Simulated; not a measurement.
# Al(111): molecular dynamics, part 3 of 3

Purpose: to see how the atoms of the slab or sheet move when hot. The start is relaxed first. Runs: 40 steps of 3 fs under a Langevin thermostat at 700 K; 70 steps of 2 fs under a Langevin thermostat at 1400 K. The slab cell is 3×3, 3 layers thick.

DFT r2SCAN+D3(BJ), plane waves, PAW, scalar-relativistic, no spin polarisation.

## (11) Positions and forces

Extended XYZ, with forces in eV/Å:

```xyz
27
Lattice="8.591 0.000 0.000 4.296 7.440 0.000 0.000 0.000 16.677" Properties=species:S:1:pos:R:3:forces:R:3 pbc="T T T" time_fs=36.0 T=1302 dE=1.4142
Al    1.432    0.827    1.000    0.067    0.004    0.112
Al    4.296    0.827    1.000    0.159    0.430   -0.296
Al    7.159    0.827    1.000    0.011   -0.105    0.341
Al    2.864    3.307    1.000    0.039    0.133   -0.149
Al    5.728    3.307    1.000    0.161   -0.148    0.233
Al    8.591    3.307    1.000   -0.055    0.238   -0.096
Al    4.296    5.787    1.000   -0.061    0.141   -0.069
Al    7.159    5.787    1.000   -0.855   -0.641   -1.208
Al   10.023    5.787    1.000    0.081    0.233   -0.206
Al    0.071    1.860    3.243   -0.647   -0.884   -1.025
Al    2.917    1.875    3.270    0.724   -0.605   -0.502
Al    5.954    1.634    3.451   -0.822   -0.442   -0.330
Al    1.344    4.366    3.239    0.046   -0.588    0.073
Al    4.405    4.209    3.218   -0.391   -0.671    0.600
Al    7.034    4.063    3.776    0.194    0.544   -2.325
Al    2.933    6.470    3.470   -0.389    0.905   -0.489
Al    5.646    6.579    3.354    0.353    0.321   -0.534
Al    8.236    6.623    2.958    1.310    0.338    2.221
Al    0.185   -0.210    5.537   -0.237    1.639    0.622
Al    3.143    0.085    5.537   -0.187   -0.311   -0.199
Al    5.986    0.113    6.011   -0.087   -0.414   -0.656
Al    1.416    2.306    5.194    0.262    0.604    2.587
Al    4.531    2.387    5.769   -0.788    0.887   -0.422
Al    7.124    2.540    5.743    1.077   -0.488    0.782
Al    2.977    5.112    5.792   -0.206   -1.087   -0.212
Al    5.963    5.184    5.790   -0.183   -0.612    0.349
Al    8.707    4.879    5.521    0.424    0.580    0.800
27
Lattice="8.591 0.000 0.000 4.296 7.440 0.000 0.000 0.000 16.677" Properties=species:S:1:pos:R:3:forces:R:3 pbc="T T T" time_fs=70.0 T=1317 dE=0.5531
Al    1.432    0.827    1.000    0.273    0.009   -0.100
Al    4.296    0.827    1.000   -0.009    0.037    0.400
Al    7.159    0.827    1.000   -0.109    0.038    0.274
Al    2.864    3.307    1.000   -0.026    0.253   -0.073
Al    5.728    3.307    1.000    0.150   -0.087    0.406
Al    8.591    3.307    1.000   -0.043    0.253    0.018
Al    4.296    5.787    1.000   -0.104    0.123   -0.117
Al    7.159    5.787    1.000   -0.182   -0.140    0.024
Al   10.023    5.787    1.000    0.033    0.217    0.125
Al    0.148    1.762    3.168   -0.518   -0.164    0.359
Al    2.861    2.032    3.338    0.387   -0.815    0.193
Al    5.693    1.517    3.746   -0.109    0.545   -1.001
Al    1.336    4.508    3.368    0.738   -0.636   -0.376
Al    4.391    4.276    3.277   -0.135   -0.379    0.516
Al    7.202    4.034    3.581   -0.485    0.061   -0.542
Al    2.983    6.836    3.417   -0.452   -0.618   -0.191
Al    5.622    6.642    3.338    0.640    0.217    0.215
Al    8.286    6.600    3.288    0.492    0.608    0.101
Al    0.064    0.033    5.736    1.190    0.027   -0.163
Al    3.141    0.125    5.670   -0.553   -0.505   -0.047
Al    6.161   -0.051    5.859   -1.329   -0.047    0.095
Al    1.244    2.561    5.446    1.417   -0.802    0.470
Al    4.405    2.360    5.920    0.023    0.948   -0.037
Al    7.338    2.530    5.892   -0.927   -0.090   -0.127
Al    2.812    4.877    5.807    1.337   -0.258   -0.445
Al    5.876    5.056    5.865   -0.056   -0.131   -0.329
Al    8.893    4.871    5.740   -1.642    1.337    0.351
27
Lattice="8.591 0.000 0.000 4.296 7.440 0.000 0.000 0.000 16.677" Properties=species:S:1:pos:R:3:forces:R:3 pbc="T T T" time_fs=104.0 T=1319 dE=0.7747
Al    1.432    0.827    1.000    0.375   -0.109   -0.184
Al    4.296    0.827    1.000    0.005    0.022    0.467
Al    7.159    0.827    1.000   -0.152    0.052   -0.021
Al    2.864    3.307    1.000   -0.011    0.120    0.307
Al    5.728    3.307    1.000   -0.159   -0.050    0.241
Al    8.591    3.307    1.000    0.458   -0.126   -0.712
Al    4.296    5.787    1.000    0.018   -0.038    0.247
Al    7.159    5.787    1.000   -0.042    0.010    0.160
Al   10.023    5.787    1.000   -0.032    0.240   -0.116
Al    0.140    1.573    3.134   -0.085    0.222    0.882
Al    3.053    1.915    3.419   -0.640   -0.265   -0.174
Al    5.635    1.388    3.690    0.235    1.441   -0.575
Al    1.379    4.561    3.317    0.741   -1.221    0.103
Al    4.394    4.276    3.589    0.235   -0.309   -0.701
Al    7.328    3.867    3.123   -1.078    0.386    1.232
Al    2.868    6.762    3.308    0.476   -0.582    0.094
Al    5.729    6.618    3.402   -0.279    0.109   -0.046
Al    8.317    6.630    3.447    0.513    0.183   -0.346
Al    0.151    0.193    5.851   -0.135   -0.891   -0.556
Al    2.884   -0.045    5.816    0.061    0.045   -0.303
Al    5.980   -0.142    5.722   -0.312   -0.661    0.518
Al    1.275    2.504    5.426    0.588    0.205    0.131
Al    4.018    2.236    6.095    0.756    0.428   -0.441
Al    7.265    2.382    5.972   -0.848    0.455   -0.613
Al    2.925    4.709    5.762   -0.290    0.642    0.089
Al    5.845    5.163    5.821   -0.525   -0.681   -0.168
Al    8.519    4.826    5.529    0.125    0.374    0.486
27
Lattice="8.591 0.000 0.000 4.296 7.440 0.000 0.000 0.000 16.677" Properties=species:S:1:pos:R:3:forces:R:3 pbc="T T T" time_fs=140.0 T=1168 dE=0.7713
Al    1.432    0.827    1.000    0.069   -0.086    0.094
Al    4.296    0.827    1.000    0.093    0.037    0.116
Al    7.159    0.827    1.000    0.088   -0.133    0.392
Al    2.864    3.307    1.000    0.115    0.117   -0.101
Al    5.728    3.307    1.000   -0.117   -0.083    0.244
Al    8.591    3.307    1.000    0.195   -0.014   -0.350
Al    4.296    5.787    1.000   -0.059    0.071    0.493
Al    7.159    5.787    1.000    0.144   -0.005    0.103
Al   10.023    5.787    1.000   -0.075    0.116    0.255
Al    0.297    1.794    3.297   -0.807   -1.088   -0.204
Al    3.078    1.887    3.301    0.131   -0.418    0.354
Al    5.897    1.521    3.467   -0.124    0.493   -0.143
Al    1.570    4.162    3.260   -0.300    0.299   -0.127
Al    4.501    4.172    3.664   -0.056   -0.321   -0.807
Al    7.244    3.944    3.209   -0.182    0.617   -0.073
Al    2.776    6.520    3.501    0.865    0.486   -1.126
Al    5.911    6.583    3.357   -1.083    0.178   -0.030
Al    8.463    6.818    3.405    0.864   -0.643   -0.325
Al    0.030    0.287    6.149   -0.527    0.089   -0.762
Al    2.794   -0.023    5.740    0.165   -0.253   -0.219
Al    5.830   -0.241    5.696   -0.723    0.814    0.473
Al    1.462    2.464    5.471   -0.144    0.552    0.716
Al    4.003    2.275    6.193    1.005    0.556   -0.703
Al    7.175    2.754    5.622   -0.537   -0.911    0.324
Al    2.803    4.956    5.610   -0.296   -0.731    0.714
Al    5.408    5.328    5.822    0.844   -0.474    0.200
Al    8.470    4.911    5.403    0.451    0.734    0.491
```

Reading of run 2. Against a set 1400 K the second half averages 1315 K with a spread of 185 K (in equilibrium 18 atoms would scatter by about 269 K, over a far longer run). The farthest move is 0.87 Å against a mean nearest distance of 2.6 Å: a large displacement, and the run is too short to tell whether atoms leave their places.

## (12) What came out

This closing draws on all 3 parts.

| quantity | value |
| --- | --- |
| relaxation of the start | 1 moves, 0.043 eV lower |
| run 1: length | 40 steps of 3 fs |
| run 1: temperature, first and last step | 700 and 589 K |
| run 1: temperature, second half | mean 737 K, from 579 to 888 K |
| run 1: potential energy, second half | +56 meV/atom from this run's first step |
| run 1: mean square displacement, second half | Al 0.052 Å² |
| run 2: length | 70 steps of 2 fs |
| run 2: temperature, first and last step | 1400 and 1168 K |
| run 2: temperature, second half | mean 1315 K, from 1003 to 1748 K |
| run 2: potential energy, second half | +29 meV/atom from this run's first step |
| run 2: mean square displacement, second half | Al 0.166 Å² |

Mean temperatures of the second halves: 737 K, 1315 K. In the last run: the farthest move is 0.87 Å against a mean nearest distance of 2.6 Å: a large displacement, and the run is too short to tell whether atoms leave their places. A run of 140 fs with 27 atoms shows the motion but fixes no equilibrium value. Accuracy level and mesh were kept low to afford the steps.

Wall time of the runs with 27 atoms in the input: r2SCAN-D3(BJ) relaxation, 54 s; r2SCAN-D3(BJ) dynamics run (2 runs), 22 to 37 min each. They ran on 2 threads of Arm Neoverse V1. Launch command: `dft run input.yaml --threads 2 --pin off --max-ram 5120MiB --backend cpu --events-out ev --progress --plain --runs-dir out`. The times give a sense of scale, and aren't a controlled comparison. The hosts were shared, and the program was a development build.
